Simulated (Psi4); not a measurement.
# CH3BFNO (SMILES NC1(F)BO1) at SVWN5/6-31G(d) (spherical functions)

Aim: the energy change on altering one bond length of CH3BFNO at SVWN5/6-31G* (spherical functions), from 2 runs. 

The calculation is run with Psi4 1.11.

### Step 1. Starting point

CH3BFNO has 8 atoms, charge 0, and is taken as a singlet. As SMILES, `NC1(F)BO1`. The shape is that of a PBE0-D4/def2-TZVP optimisation. This is one conformer, not always the lowest.

Bond lengths: N1–C2 1.387 Å, C2–F3 1.372 Å, C2–B4 1.510 Å, C2–O5 1.462 Å, B4–O5 1.335 Å, N1–H6 1.009 Å, N1–H7 1.013 Å, B4–H8 1.182 Å. Some angles: N1–C2–F3 113.8°, N1–C2–B4 127.1°, N1–C2–O5 115.3°, F3–C2–B4 118.6°, F3–C2–O5 108.3°, B4–C2–O5 53.3°, C2–B4–O5 61.5°, C2–O5–B4 65.2°, C2–N1–H6 112.2°, C2–N1–H7 112.6°.

### Step 2. Energy and gradient at SVWN5/6-31G(d) (spherical functions)

Contents of calc.inp:

```
memory 2200 mb

molecule {
  N
  C 1 1.386838
  F 2 1.372252 1 113.81735
  B 2 1.510109 3 118.63327 1 172.80326
  O 4 1.334943 2 61.48613 3 92.20994
  H 1 1.009089 2 112.17406 3 84.90224
  H 1 1.013371 6 110.34172 2 126.41103
  H 4 1.182289 5 137.74032 2 178.17212
  symmetry c1
  no_reorient
  no_com
}

set {
  basis 6-31G*
  reference rks
  puream true
  e_convergence 1e-09
  d_convergence 1e-08
  scf_type pk
  dft_radial_points 99
  dft_spherical_points 590
}

energy_value = gradient("scf", dft_functional={"name": "SVWN5", "x_functionals": {"LDA_X": {}}, "c_functionals": {"LDA_C_VWN": {}}})
```

Command:

```
$ psi4 -n 1 calc.inp calc.out
```

calc.out (excerpt; [...] marks lines left out):

```text
[...]
  Running in c1 symmetry.
[...]
  Nuclear repulsion =  167.411303475654478
[...]
  Multiplicity = 1
[...]
  Nalpha       = 19
  Nbeta        = 19
[...]
    Number of basis functions: 76
[...]
   @RKS iter   1:  -292.00023764244679    6.80703e-02   1.09845e-02 ADIIS/DIIS
[...]
   @RKS iter  13:  -292.30770916600255   -7.95808e-13   2.54502e-09 DIIS
[...]
    Orbital Energies [Eh]
    ---------------------
    Doubly Occupied:
       1A    -24.082460     2A    -18.652862     3A    -13.864659
       4A     -9.909528     5A     -6.447007     6A     -1.097109
       7A     -0.978859     8A     -0.823591     9A     -0.569107
      10A     -0.497960    11A     -0.483411    12A     -0.457026
      13A     -0.430716    14A     -0.372581    15A     -0.354492
      16A     -0.332320    17A     -0.317441    18A     -0.237674
      19A     -0.230133
[...]
  @RKS Final Energy:  -292.30770916600255
   => Energetics <=
    Nuclear Repulsion Energy =            167.4113034756544778
    One-Electron Energy =                -735.7180742701038980
    Two-Electron Energy =                 310.3352312594624891
    DFT Exchange-Correlation Energy =     -34.3361696310156006
    Empirical Dispersion Energy =           0.0000000000000000
    VV10 Nonlocal Energy =                  0.0000000000000000
    Total Energy =                       -292.3077091660025530
[...]
 Multipole Moments:
 ------------------------------------------------------------------------------------
     Multipole            Electronic (a.u.)      Nuclear  (a.u.)        Total (a.u.)
 ------------------------------------------------------------------------------------
 L = 1.  Multiply by 2.5417464519 to convert [e a0] to [Debye]
 Dipole X            :          0.3984308           -0.9505592           -0.5521283
 Dipole Y            :         -1.2771620            1.1707035           -0.1064585
 Dipole Z            :          2.8416578           -3.3453869           -0.5037291
 Magnitude           :                                                    0.7549318
[...]
  -Total Gradient:
     Atom            X                  Y                   Z
    ------   -----------------  -----------------  -----------------
       1       -0.003439394182    -0.010743121661    -0.011363806613
       2        0.004217013560     0.007632653607     0.005455671829
       3       -0.000721339028    -0.001835970651    -0.000195121374
       4        0.003921759880     0.002166266307     0.002826301831
       5       -0.009897365596    -0.001236713615    -0.001428414528
       6        0.010958605254     0.000524243558     0.004963360597
       7       -0.007327475149     0.008877695523     0.004241656782
       8        0.002281722312    -0.005392647887    -0.004502924317
[...]
```

Wall time 9 s (1 thread of Intel Xeon 6975P-C (Granite Rapids), shared host); peak memory 0.51 GiB.

### Step 3. The distorted shape, same level

Contents of ch3bfno.py:

```python
import psi4

psi4.set_memory(2200000000)
psi4.set_num_threads(1)
psi4.set_output_file('run.log', False)

molecule = psi4.geometry("""
0 1
N     -0.503778     1.329872     0.255742
C      0.054100    -0.061200    -0.289600
F      0.122100    -0.132700    -1.658300
B      0.337600    -1.307200     0.515100
O      1.346900    -0.473000     0.255300
H     -1.512278     1.351572     0.282542
H     -0.148078     2.123072    -0.265058
H      0.177200    -2.343100     1.061900
symmetry c1
""")

options = {'basis': '6-31G*', 'puream': True, 'e_convergence': 1e-09, 'd_convergence': 1e-08, 'scf_type': 'pk', 'dft_radial_points': 99, 'dft_spherical_points': 590}
psi4.set_options(options)

energy_value, wavefunction = psi4.gradient('scf', dft_functional={"name": "SVWN5", "x_functionals": {"LDA_X": {}}, "c_functionals": {"LDA_C_VWN": {}}}, return_wfn=True)
psi4.oeprop(wavefunction, 'LOWDIN_CHARGES', 'WIBERG_LOWDIN_INDICES', 'DIPOLE')
print('gradient / Eh bohr^-1')
print(energy_value.np.round(6))
print(f'energy = {wavefunction.energy():.10f} Eh')
for k, v in sorted(psi4.core.scalar_variables().items()):
    print(f'{k:45s} {v:18.10f}')
```

Command:

```
$ python ch3bfno.py
```

run.log (excerpt; [...] marks lines left out):

```text
[...]
  Running in c1 symmetry.
[...]
  Nuclear repulsion =  162.172174828222012
[...]
  Multiplicity = 1
[...]
  Nalpha       = 19
  Nbeta        = 19
[...]
    Number of basis functions: 76
[...]
   @RKS iter   1:  -291.98775239026270   -1.40175e-01   1.08358e-02 ADIIS/DIIS
[...]
   @RKS iter  13:  -292.28468611667688   -8.52651e-13   3.38809e-09 DIIS
[...]
  @RKS Final Energy:  -292.28468611667688
   => Energetics <=
    Nuclear Repulsion Energy =            162.1721748282220119
    One-Electron Energy =                -725.2400490595332485
    Two-Electron Energy =                 305.0168476093555228
    DFT Exchange-Correlation Energy =     -34.2336594947211950
    Empirical Dispersion Energy =           0.0000000000000000
    VV10 Nonlocal Energy =                  0.0000000000000000
    Total Energy =                       -292.2846861166768804
[...]
  -Total Gradient:
     Atom            X                  Y                   Z
    ------   -----------------  -----------------  -----------------
       1       -0.044914243897     0.079566865578     0.011235592665
       2        0.028647671152    -0.067439205378    -0.006672984836
       3        0.003232502028    -0.005903543241    -0.015027654599
       4        0.009431859080    -0.003624062770    -0.001556210017
       5       -0.002781361336    -0.011312871624     0.000421388240
       6        0.012257536402     0.006178156480     0.004049660006
       7       -0.005822915231    -0.003742367901     0.010606810424
       8       -0.000057688860     0.006274443454    -0.003048927978
[...]
 Multipole Moments:
 ------------------------------------------------------------------------------------
     Multipole            Electronic (a.u.)      Nuclear  (a.u.)        Total (a.u.)
 ------------------------------------------------------------------------------------
 L = 1.  Multiply by 2.5417464519 to convert [e a0] to [Debye]
 Dipole X            :          1.4566264           -2.0602217           -0.6035953
 Dipole Y            :         -2.3867985            2.4930821            0.1062836
 Dipole Z            :         -2.3412209            2.3368360           -0.0043849
 Magnitude           :                                                    0.6128970
[...]
```

The script printed:

```text
gradient / Eh bohr^-1
[[-4.4914e-02  7.9567e-02  1.1236e-02]
 [ 2.8648e-02 -6.7439e-02 -6.6730e-03]
 [ 3.2330e-03 -5.9040e-03 -1.5028e-02]
 [ 9.4320e-03 -3.6240e-03 -1.5560e-03]
 [-2.7810e-03 -1.1313e-02  4.2100e-04]
 [ 1.2258e-02  6.1780e-03  4.0500e-03]
 [-5.8230e-03 -3.7420e-03  1.0607e-02]
 [-5.8000e-05  6.2740e-03 -3.0490e-03]]
energy = -292.2846861167 Eh
CURRENT ENERGY                                   -292.2846861167
CURRENT REFERENCE ENERGY                         -292.2846861167
DD SOLVATION ENERGY                                 0.0000000000
DFT FUNCTIONAL TOTAL ENERGY                      -292.2846861167
DFT TOTAL ENERGY                                 -292.2846861167
DFT VV10 ENERGY                                     0.0000000000
DFT XC ENERGY                                     -34.2336594947
GRID ELECTRONS ALPHA                               18.9999999948
GRID ELECTRONS BETA                                18.9999999948
GRID ELECTRONS TOTAL                               37.9999999895
NUCLEAR REPULSION ENERGY                          162.1721748282
ONE-ELECTRON ENERGY                              -725.2400490595
PCM POLARIZATION ENERGY                             0.0000000000
PE ENERGY                                           0.0000000000
SCF ITERATION ENERGY                             -292.2846861167
SCF ITERATIONS                                     13.0000000000
SCF TOTAL ENERGY                                 -292.2846861167
TWO-ELECTRON ENERGY                               305.0168476094
XC GRID RADIAL POINTS                              99.0000000000
XC GRID SPHERICAL POINTS                          590.0000000000
XC GRID TOTAL POINTS                           442301.0000000000
```

Run time: 8.4 s. Hardware: 1 thread of Intel Xeon 6975P-C (Granite Rapids), shared host; peak memory 0.51 GiB.

### Step 4. Outcome

At SVWN5/6-31G* (spherical functions):

| quantity | value |
| --- | --- |
| first shape: total energy | -292.30771 Eh |
| first shape: dipole moment | 1.92 D |
| first shape: HOMO energy | -6.26 eV |
| first shape: LUMO energy | -1.51 eV |
| first shape: HOMO–LUMO gap | 4.76 eV |
| first shape: largest force on an atom | 0.823 eV/Å |
| distorted shape: total energy | -292.28469 Eh |
| distorted shape: dipole moment | 1.56 D |
| distorted shape: HOMO energy | -5.91 eV |
| distorted shape: LUMO energy | -1.71 eV |
| distorted shape: HOMO–LUMO gap | 4.20 eV |
| distorted shape: largest force on an atom | 4.734 eV/Å |
| energy change with the N1–C2 bond stretched from 1.387 to 1.595 Å | 0.626 eV |

With the N1–C2 bond stretched from 1.387 to 1.595 Å the energy rises by 0.63 eV (60.4 kJ/mol). The first shape isn't relaxed at this level, so the change isn't measured from a minimum. The largest force (first shape) is 0.82 eV/Å: the shape isn't a stationary point for this species at this level.
